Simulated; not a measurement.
# BFH2O2: a reaction over two bond lengths

Aim: map the energy of BFH2O2 over two coordinates, and find its wells, ridges and stiffness.

The runs use an electronic-structure code; RKS PBE-D4/def2-SVP.

### 1 Reference run: BFH₂O₂, relaxed

Input file input.yaml:

```yaml
crystal:
  periodic: [false, false, false]
  atoms:
    - { symbol: B, position_ang: [0.498377, 0.524042, -0.088269] }
    - { symbol: O, position_ang: [-0.888594, -0.370869, 0.483062] }
    - { symbol: O, position_ang: [1.325988, -0.472578, -0.089324] }
    - { symbol: H, position_ang: [0.210949, -0.990597, 0.269416] }
    - { symbol: F, position_ang: [0.388141, 1.808808, -0.333694] }
    - { symbol: H, position_ang: [-1.534862, -0.498806, -0.241191] }
basis:
  gaussian: { orbitals: def2-SVP }
hamiltonian:
  xc: pbe
  dispersion: d4
output:
  forces: true
relax:
  f_tol: 0.02
  max_steps: 120
  constraints: [{ distance: [1, 3] }, { distance: [0, 1] }, { distance: [2, 3] }]
  escape_saddle: false
```

On the command line:

```sh
dft run input.yaml --threads 1 --pin off --max-ram 2560MiB --backend cpu --events-out ev --progress --plain --runs-dir out
```

The program printed (excerpt; [...] marks lines left out):

```text
Warning: RAYON_NUM_THREADS=1 ignored (pool sized by the plan → 1); use --threads N
[...]
Functional definition: PBE
[...]
704 factors; their error is unknown
[...]
mean field -7508.32862541 eV, -275.9259876559 hartree, gradient 2.1e-5 eV, S^2 0.000000; 0 other end points of the search recorded, 0 dependent functions left out
[...]
reference -7508.32865130 eV, -275.9259886073 hartree; 16, 16 occupied and 50, 50 virtual orbitals, 704 factors
relax step   1: F+E_penalty+E_count = -7508.39787671 eV  Δ(F+E_penalty+E_count) = +0.000e0 eV  max|allowed force component| = 1.580e-2 eV/Å  Δτ_max = 0.0000 Å  (25 SCF iters, accepted)
  distance O 1 - H 3 held at 1.280118 Å   reaction = -1.0171e-1 eV/Å
  distance B 0 - O 1 held at 1.746704 Å   reaction = +1.8633e0 eV/Å
  distance O 2 - H 3 held at 1.280762 Å   reaction = +2.9711e-1 eV/Å
Total energy: -7508.39790260 eV, -275.9285335457 hartree
Atom 0 at     0.498377     0.524042    -0.088269 Å, force    -1.494575    -0.954412     0.605767 eV/Å
Atom 1 at    -0.888594    -0.370869     0.483062 Å, force     1.384535     0.998292    -0.587265 eV/Å
Atom 2 at     1.325988    -0.472578    -0.089324 Å, force    -0.256340    -0.119739     0.076428 eV/Å
Atom 3 at     0.210949    -0.990597     0.269416 Å, force     0.347543     0.081536    -0.094838 eV/Å
Atom 4 at     0.388141     1.808808    -0.333694 Å, force     0.003038    -0.013848     0.003759 eV/Å
Atom 5 at    -1.534862    -0.498806    -0.241191 Å, force     0.015799     0.008170    -0.003852 eV/Å
Dipole moment:    -0.443290    -0.058761    -0.196635 e Å
```

It took 1.2 s on 1 thread of Arm Neoverse V1, shared host; peak memory 0.09 GiB.

### 2 The grid

- distance O2–H4 (bond that forms): 13 values from 0.873 to 2.673 Å
- distance O3–H4 (bond that breaks): 13 values from 0.873 to 2.673 Å

Relaxed at each point: all other coordinates. Energies count from a guessed transition structure relaxed with its forming and breaking bonds held. Points are written as (first, second).

Of the runs on the grid, 3 are shown in the steps below; the others differ only in the two coordinates.

(Continued in part 2 of 3.)
